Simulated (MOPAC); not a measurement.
# C2H8OSi2 (SMILES OC1C[SiH2][SiH2]1) at PM6

Aim: the adiabatic ionisation energy of C2H8OSi2 at PM6, from 2 runs. 

Program for the calculation: MOPAC 23.2.5.

13 further runs of the same task are left out: 13 set aside as unsound or not needed.

### Step 1. The molecule

The species is C2H8OSi2 (13 atoms), meant as a singlet with charge 0. As SMILES, `OC1C[SiH2][SiH2]1`. All atoms were displaced at random from a relaxed shape. The run starts from this shape.

Bond lengths: O1–C2 1.420 Å, C2–C3 1.536 Å, C3–Si4 1.886 Å, C2–Si5 1.941 Å, Si4–Si5 2.326 Å, O1–H6 0.947 Å, C2–H7 1.109 Å, C3–H8 1.093 Å, C3–H9 1.117 Å, Si4–H10 1.489 Å, Si4–H11 1.475 Å, Si5–H12 1.498 Å, Si5–H13 1.490 Å. Some angles: O1–C2–C3 111.6°, O1–C2–Si5 122.3°, C3–C2–Si5 96.7°, C2–C3–Si4 100.4°, C3–Si4–Si5 75.9°, C2–Si5–Si4 75.8°, O1–C2–H7 109.9°, C3–C2–H7 108.1°, Si5–C2–H7 106.9°, C2–O1–H6 108.5°.

### Step 2. A geometry optimisation at PM6

The input, run.mop:

```
CYCLES=300 GNORM=0.05 GRADIENTS EF MULLIK DISP PM6 AUX(PRECISION=9) THREADS=1
C2H8OSi2, PM6

O     -1.331920 +1     0.991004 +1    -1.495888 +1
C     -0.777843 +1     0.475927 +1    -0.293775 +1
C     -0.433439 +1    -1.015699 +1    -0.423948 +1
Si     0.826274 +1    -1.196531 +1     0.968608 +1
Si     0.948766 +1     1.050243 +1     0.380701 +1
H     -1.501314 +1     1.915492 +1    -1.376722 +1
H     -1.503822 +1     0.591077 +1     0.536795 +1
H     -1.318284 +1    -1.656396 +1    -0.468613 +1
H      0.103702 +1    -1.148860 +1    -1.393849 +1
H      1.948260 +1    -2.150044 +1     0.749609 +1
H      0.192004 +1    -1.441837 +1     2.278007 +1
H      1.900346 +1     1.313027 +1    -0.746625 +1
H      0.970529 +1     2.216205 +1     1.307505 +1
```

Run with:

```
$ mopac run.mop
```

run.out:

```text
MOPAC v23.2.5
PM6 CALCULATION RESULTS
[...]
 *  GNORM      - EXIT WHEN GRADIENT NORM DROPS BELOW 0.050
[...]
           Empirical Formula: C2 H8 O Si2  =    13 atoms
      MOLECULAR POINT GROUP   :   C1
[...]
 CYCLE:     1 TIME:   0.008 TIME LEFT:  2.00D  GRAD.:    77.220 HEAT: -22.38756
[...]
 CYCLE:   119 TIME:   0.008 TIME LEFT:  2.00D  GRAD.:     0.021 HEAT: -35.44755
[...]
     SCF FIELD WAS ACHIEVED
[...]
                              SUM =        -35.44755 KCAL/MOL = FINAL HEAT OF FORMATION
          TOTAL ENERGY            =       -790.77876 EV
          ELECTRONIC ENERGY       =      -2834.21946 EV
          CORE-CORE REPULSION     =       2043.44070 EV
          COSMO AREA              =        143.47 SQUARE ANGSTROMS
          COSMO VOLUME            =        143.81 CUBIC ANGSTROMS
          GRADIENT NORM           =          0.02117          =       0.00587 PER ATOM
          IONIZATION POTENTIAL    =          8.901895 EV
          HOMO LUMO ENERGIES (EV) =         -8.902 -0.391
          NO. OF FILLED LEVELS    =         15
          MOLECULAR WEIGHT        =        104.2556         POINT GROUP:  C1
[...]
                             CARTESIAN COORDINATES
   1    O       -1.094845546     0.947418605    -1.655981555
   2    C       -0.830191373     0.571351018    -0.298408895
   3    C       -0.716124799    -0.960524421    -0.133513215
   4   Si        0.987749861    -1.086933433     0.687201104
   5   Si        0.838070558     1.026486260     0.621390878
   6    H       -0.369526611     0.667032803    -2.248925699
   7    H       -1.745821377     0.974377916     0.204031756
   8    H       -1.558211292    -1.378846938     0.451565596
   9    H       -0.805402857    -1.470793616    -1.114483703
  10    H        1.984094800    -1.795383803    -0.177377697
  11    H        0.966246900    -1.851449663     1.973191622
  12    H        1.742252572     1.892221661    -0.201898474
  13    H        0.521739361     1.802147364     1.866179298
[...]
              NET ATOMIC CHARGES AND DIPOLE CONTRIBUTIONS
  ATOM NO.   TYPE          CHARGE      No. of ELECS.   s-Pop       p-Pop       d-Pop
    1          O          -0.527918        6.5279     1.81865     4.70927
    2          C          -0.052839        4.0528     1.10934     2.94350
    3          C          -0.675053        4.6751     1.09855     3.57651
    4         Si           0.222409        3.7776     1.22357     2.04801     0.50601
    5         Si           0.200135        3.7999     1.25279     2.08015     0.46693
    6          H           0.302215        0.6978     0.69779
    7          H           0.157060        0.8429     0.84294
    8          H           0.194654        0.8053     0.80535
    9          H           0.201587        0.7984     0.79841
   10          H          -0.004933        1.0049     1.00493
   11          H          -0.003629        1.0036     1.00363
   12          H          -0.007428        1.0074     1.00743
[...]
 DIPOLE           X         Y         Z       TOTAL
 POINT-CHG.     2.938    -0.664     2.193     3.725
 HYBRID        -1.394    -0.471    -1.181     1.887
 SUM            1.544    -1.135     1.012     2.167
[...]
 * JOB ENDED NORMALLY *
[...]
```

Wall time 0.8 s (1 thread of Arm Neoverse N1, shared host).

The path in brief:

```
step  energy from the first frame kept (eV)  largest force (eV/Å)
   0                                 0.0000                1.9223
   5                                -0.3153                0.3340
  10                                -0.3633                0.1620
  15                                -0.3857                0.2166
  20                                -0.4264                0.1459
  25                                -0.4478                0.1733
  30                                -0.4662                0.0860
  35                                -0.4730                0.0636
  40                                -0.4753                0.0320
  45                                -0.4777                0.0283
  50                                -0.4794                0.0365
  55                                -0.4812                0.0405
  60                                -0.4822                0.0235
  65                                -0.4829                0.0323
  70                                -0.4839                0.0229
  75                                -0.4843                0.0372
  80                                -0.4852                0.2264
  85                                -0.4889                0.1307
  90                                -0.5015                0.1775
  95                                -0.5304                0.4218
 100                                -0.5603                0.1636
 105                                -0.5657                0.0296
 110                                -0.5662                0.0183
 115                                -0.5663                0.0048
 118                                -0.5663                0.0005
```

After the run. Bond lengths: O1–C2 1.433 Å, C2–C3 1.545 Å, C3–Si4 1.895 Å, C2–Si5 1.959 Å, Si4–Si5 2.120 Å, O1–H6 0.978 Å, C2–H7 1.119 Å, C3–H8 1.107 Å, C3–H9 1.109 Å, Si4–H10 1.497 Å, Si4–H11 1.496 Å, Si5–H12 1.498 Å, Si5–H13 1.500 Å. Some angles: O1–C2–C3 112.0°, O1–C2–Si5 122.8°, C3–C2–Si5 96.7°, C2–C3–Si4 100.3°, C3–Si4–Si5 81.8°, C2–Si5–Si4 81.0°, O1–C2–H7 100.3°, C3–C2–H7 111.7°, Si5–C2–H7 113.7°, C2–O1–H6 111.2°.

### Step 3. The doublet cation: a structure relaxation at PM6

The input, input.mop:

```
PM6 CHARGE=1 UHF DOUBLET CYCLES=300 GNORM=0.05 DISP AUX(PRECISION=6) THREADS=1
PM6 optimise

O -1.094846 1 0.947419 1 -1.655982 1
C -0.830191 1 0.571351 1 -0.298409 1
C -0.716125 1 -0.960524 1 -0.133513 1
Si 0.987750 1 -1.086933 1 0.687201 1
Si 0.838071 1 1.026486 1 0.621391 1
H -0.369527 1 0.667033 1 -2.248926 1
H -1.745821 1 0.974378 1 0.204032 1
H -1.558211 1 -1.378847 1 0.451566 1
H -0.805403 1 -1.470794 1 -1.114484 1
H 1.984095 1 -1.795384 1 -0.177378 1
H 0.966247 1 -1.851450 1 1.973192 1
H 1.742253 1 1.892222 1 -0.201898 1
H 0.521739 1 1.802147 1 1.866179 1
```

Run with:

```
$ mopac input.mop
```

input.out, shortened:

```text
MOPAC v23.2.5
PM6 CALCULATION RESULTS
[...]
 *  GNORM      - EXIT WHEN GRADIENT NORM DROPS BELOW 0.050
[...]
           Empirical Formula: C2 H8 O Si2  =    13 atoms
      MOLECULAR POINT GROUP   :   C1
[...]
 CYCLE:     1 TIME:   0.031 TIME LEFT:  2.00D  GRAD.:   140.171 HEAT:  162.6217
[...]
 CYCLE:    83 TIME:   0.008 TIME LEFT:  2.00D  GRAD.:     0.045 HEAT:  142.5069
[...]
     SCF FIELD WAS ACHIEVED
[...]
                              SUM =        142.50689 KCAL/MOL = FINAL HEAT OF FORMATION
          TOTAL ENERGY            =       -783.06192 EV
          ELECTRONIC ENERGY       =      -2823.31322 EV
          CORE-CORE REPULSION     =       2040.25129 EV
          COSMO AREA              =        145.52 SQUARE ANGSTROMS
          COSMO VOLUME            =        146.05 CUBIC ANGSTROMS
          GRADIENT NORM           =          0.04532          =       0.01257 PER ATOM
          IONIZATION POTENTIAL    =         13.310632 EV
          ALPHA SOMO LUMO (EV)    =        -13.323 -5.075
          BETA  SOMO LUMO (EV)    =        -13.311 -6.236
          NO. OF ALPHA ELECTRONS  =         15
          NO. OF BETA  ELECTRONS  =         14
          MOLECULAR WEIGHT        =        104.2556         POINT GROUP:  C1
[...]
                             CARTESIAN COORDINATES
[...]
              NET ATOMIC CHARGES AND DIPOLE CONTRIBUTIONS
  ATOM NO.   TYPE          CHARGE      No. of ELECS.   s-Pop       p-Pop       d-Pop
    1          O          -0.288271        6.2883     1.81440     4.47387
    2          C          -0.025262        4.0253     1.12959     2.89567
    3          C          -0.752601        4.7526     1.10178     3.65082
    4         Si           0.488634        3.5114     1.17804     1.84532     0.48801
    5         Si           0.617812        3.3822     1.27401     1.75273     0.35545
    6          H           0.335401        0.6646     0.66460
    7          H           0.213417        0.7866     0.78658
    8          H           0.245341        0.7547     0.75466
    9          H           0.229803        0.7702     0.77020
   10          H          -0.007996        1.0080     1.00800
   11          H          -0.005155        1.0052     1.00515
   12          H          -0.024407        1.0244     1.02441
[...]
                    (S**2)  =    0.753004
[...]
 * JOB ENDED NORMALLY *
[...]
```

It took 0.81 s on 1 thread of Arm Neoverse N1, shared host.

Steps, from the record of the run:

```
step  energy from the first frame kept (eV)  largest force (eV/Å)
   0                                 0.0000                4.4351
   4                                -0.7227                0.6209
   8                                -0.8194                0.3983
  12                                -0.8513                0.1306
  16                                -0.8616                0.0882
  20                                -0.8684                0.0527
  24                                -0.8708                0.0302
  28                                -0.8716                0.0246
  32                                -0.8719                0.0101
  36                                -0.8721                0.0109
  40                                -0.8721                0.0064
  44                                -0.8721                0.0054
  48                                -0.8722                0.0054
  52                                -0.8722                0.0030
  56                                -0.8722                0.0022
  60                                -0.8722                0.0203
  64                                -0.8722                0.0014
  68                                -0.8722                0.0018
  72                                -0.8722                0.0036
  76                                -0.8722                0.0035
  80                                -0.8723                0.0014
  82                                -0.8723                0.0009
```

After the run. Bond lengths: O1–C2 1.349 Å, C2–C3 1.481 Å, C3–Si4 1.918 Å, Si4–Si5 2.118 Å, O1–H6 1.013 Å, C2–H7 1.118 Å, C3–H8 1.123 Å, C3–H9 1.117 Å, Si4–H10 1.487 Å, Si4–H11 1.486 Å, Si5–H12 1.493 Å, Si5–H13 1.494 Å. Some angles: O1–C2–C3 121.7°, C2–C3–Si4 107.6°, C3–Si4–Si5 84.1°, O1–C2–H7 107.4°, C3–C2–H7 122.3°, C2–O1–H6 113.4°, C2–C3–H8 111.6°, C2–C3–H9 113.4°, Si4–C3–H8 110.6°, Si4–C3–H9 111.3°. A long bond or contact: C2–Si5 2.258 Å.

### Step 4. Summary of results

At PM6:

| quantity | value |
| --- | --- |
| run 1, PM6: total energy at the end | -29.06058 Eh |
| run 1, PM6: dipole moment | 2.17 D |
| run 1, PM6: HOMO energy | -8.90 eV |
| run 1, PM6: LUMO energy | -0.39 eV |
| run 1, PM6: HOMO–LUMO gap | 8.51 eV |
| run 1, PM6: heat of formation | -35.4 kcal/mol |
| doublet cation: total energy at the end | -28.77699 Eh |
| doublet cation: HOMO energy (over α and β) | -13.31 eV |
| doublet cation: LUMO energy (over α and β) | -6.24 eV |
| doublet cation: heat of formation | 142.5 kcal/mol |
| doublet cation: ⟨S²⟩ | 0.753 |
| adiabatic ionisation energy (to the doublet cation, no zero-point term) | 7.717 eV |

In words: The adiabatic ionisation energy (to the doublet cation, no zero-point term) is 7.72 eV (745 kJ/mol). The optimisation (run 1, PM6) took 118 steps and changed the energy by -0.566 eV. Mulliken charges (run 1, PM6) run from -0.87 on C3 to +0.33 on Si4. The optimisation (doublet cation) took 82 steps and changed the energy by -0.872 eV.
